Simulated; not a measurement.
**GeNH3 (singlet): wave-function methods side by side at distance Ge1–H4 = 2.853 Å, cc-pVDZ**

An exercise on one series of results from a longer session: the logs are not shown, and one member is left open.

The runs use an electronic-structure code, Gaussian basis; cc-pVDZ, core rule «outside noble gas», up to 15 orbitals frozen.

Plan: UHF; CCSD(T) on RHF; CCSD(T) on UHF; BCCD(T) on RHF; CISD; CCSDT(Q) on RHF; CCSDT(Q) on UHF; CASSCF and MRCISD+Q, 2 electrons in 2 orbitals; CASSCF and NEVPT2, 2 electrons in 2 orbitals.

16 further runs of the same task are left out: 1 for a mislabelled method, 11 that didn't finish, 4 set aside as unsound or not needed.

### What is computed

The geometry derives from a PBE0/def2-TZVP stationary point (not a proven minimum). One bond is set to the value named and the two fragments are kept rigid. No spin-orbit coupling is included. The filled d shell of Ge may be among the frozen orbitals whatever the setting's name suggests; the logs give the count.

5 atoms, charge 0, spin multiplicity 1.

Atoms are counted from 1 here; the program's logs count them from 0.

Bond lengths: Ge1–N2 1.703 Å, Ge1–H3 1.543 Å, N2–H5 1.020 Å. Angles: N2–Ge1–H3 128.8°, Ge1–N2–H5 110.9°.

As a file:

```xyz
5
charge 0, multiplicity 1
Ge    0.0000    0.0261    0.2622
N     0.0000   -0.1159   -1.4353
H     0.0000    1.3052    1.1245
H     0.0000   -2.3774    1.7993
H     0.0000    0.8031   -1.8781
```

The first run:

in.yaml

```yaml
crystal:
  periodic: [false, false, false]
  atoms:
    - {symbol: Ge, position_ang: [0.000000, 0.026090, 0.262243]}
    - {symbol: N, position_ang: [0.000000, -0.115934, -1.435274]}
    - {symbol: H, position_ang: [0.000000, 1.305174, 1.124533]}
    - {symbol: H, position_ang: [0.000000, -2.377433, 1.799348]}
    - {symbol: H, position_ang: [0.000000, 0.803112, -1.878104]}
basis:
  gaussian: {orbitals: cc-pVDZ}
magnetization: {spin_polarized: true, initial_magnetization: 0}
hamiltonian: {xc: hf}
output: {orbitals: {seedname: orbitals}}
```

Run with:

```
$ dft run in.yaml --threads 1 --pin off --events-out ev --progress --plain --max-ram 2393MiB
```

Steps of the session up to this table: UHF; CCSD(T) on RHF; CCSD(T) on UHF; BCCD(T) on RHF; CISD; CCSDT(Q) on RHF; CCSDT(Q) on UHF; CASSCF and MRCISD+Q, 2 electrons in 2 orbitals; CASSCF and NEVPT2, 2 electrons in 2 orbitals.

One of the session's tables, all rows but one given; the rest of the session is left out.

```
       method  from RCCSDT(Q) (meV)
          RHF               +9692.4
         RMP2               +1622.0
         UMP2               +1759.1
        RCCSD                +573.0
        UCCSD                +586.9
     RCCSD(T)                     ?
     UCCSD(T)                +190.3
      BCCD(T)                 +76.1
       RCCSDT                 +56.3
       UCCSDT                 +46.2
    RCCSDT(Q)                     0
    UCCSDT(Q)                 -18.0
  CASSCF pair               +7930.4
  NEVPT2 pair                +851.9
  MRCISD pair               +1031.0
MRCISD+Q pair                +223.1
```

Estimate the missing values for RCCSD(T).

As computed: from RCCSDT(Q) (meV): +79.2. In the column «from RCCSDT(Q) (meV)» it lies between BCCD(T) (+76.1) and UCCSD(T) (+190.3).

Not comparable, so not listed: CISD (they don't share determinant, frozen orbitals or solution with the rows shown, or repeat one).

To keep in mind: The determinant is far from a pure spin state, so its energy mixes those of several spin states (harmless only where they are near-degenerate, as at dissociation). The report flags that the cluster equations may have other roots. Left out of the table: UHF (another determinant or state than the rows shown). The program flags RCCSD(T), UCCSD(T), BCCD(T), RCCSDT(Q), UCCSDT(Q) as in doubt, so the zero of the table is itself unsure. Warnings: restricted reference is unstable; spin contamination; coupled cluster took another determinant than the lowest; large T1 diagnostic. Restricted and unrestricted rows rest on different reference determinants; where their highest levels disagree by more than a few hundredths of an eV, they describe different states and don't form one ladder. Warnings in the runs' records: large orbital response.

Timing: 9 timed runs behind this (inputs of 5 atoms) needed 1.1 to 67 s of wall time each (median 3.4 s), on one thread of Arm Neoverse V2. Among them: BCCD(T)/cc-pVDZ, 3.4 s; CCSD(T)/cc-pVDZ (2 runs), 4.4 to 20 s each; CCSDT(Q)/cc-pVDZ (2 runs), 12 to 67 s each. This isn't a like-for-like benchmark. The hosts were shared, so the times are rough. The program was a development build.
